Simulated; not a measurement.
I need a comparison of dispersion corrections of CH₄F₂NSi, SMILES [CH2][Si](N)(F)F. Use the DFT code, driven from Python. Use (for the species named): revPBE, def2-SVP basis, multiplicity 2, D3BJ dispersion.

```xyz
9

C    -0.7172    1.1412   -0.6140
Si    0.4634   -0.0134   -0.1658
N    -0.1028   -0.9234    1.1309
F     0.7871   -1.0320   -1.3578
F     1.8324    0.6854    0.2422
H    -1.1409    1.8900    0.1152
H    -1.0740    1.2403   -1.6463
H    -0.6922   -1.5865    0.7733
H     0.7328   -1.4480    1.5052
```

`ch4f2nsi.py`
```python
"""Size of D3 and D4 in CH4F2NSi."""

import logging
import sys
import warnings

import dft as az

logging.basicConfig(stream=sys.stdout, format="[%(levelname)s] %(message)s")
log = logging.getLogger("ch4f2nsi")
log.setLevel(logging.INFO)

warnings.simplefilter("ignore", az.DeckWarning)

geometry_ang = [
    ("C", (-0.7172, 1.1412, -0.614)),
    ("Si", (0.4634, -0.0134, -0.1658)),
    ("N", (-0.1028, -0.9234, 1.1309)),
    ("F", (0.7871, -1.032, -1.3578)),
    ("F", (1.8324, 0.6854, 0.2422)),
    ("H", (-1.1409, 1.89, 0.1152)),
    ("H", (-1.074, 1.2403, -1.6463)),
    ("H", (-0.6922, -1.5865, 0.7733)),
    ("H", (0.7328, -1.448, 1.5052)),
]
geometry = az.Crystal.molecule()
for symbol, xyz in geometry_ang:
    geometry = geometry.atom(symbol, xyz)

calc = geometry.calculation().basis(gaussian="def2-SVP").spin("collinear", total=1)
for name in ["revpbe", "pbe"]:
    for correction in ("d3bj", "d4"):
        report = calc.functional(name, dispersion=correction).run().report
        log.info(f"{name:8s} {correction:5s} total {report['free_energy_ev']:.5f} eV, of which dispersion {1000 * report['dispersion']['energy']['ev']:.2f} meV")
```

Output of `python ch4f2nsi.py`:
```text
[INFO] revpbe   d3bj  total -15892.91044 eV, of which dispersion -427.67 meV
[INFO] revpbe   d4    total -15893.05722 eV, of which dispersion -574.45 meV
[INFO] pbe      d3bj  total -15884.55338 eV, of which dispersion -168.66 meV
[INFO] pbe      d4    total -15884.56427 eV, of which dispersion -179.55 meV
```

Reading the output:
- Total energies depend on the basis set; only differences at equal settings carry meaning.
- The geometry is a force-field or estimated start, not a minimum of this method, and the basis set is short of its limit. D4 holds the three-body term, and d3bj doesn't.
- Run time: 12 s on 1 thread of Arm Neoverse V2, on a shared host, peak memory 0.21 GiB.
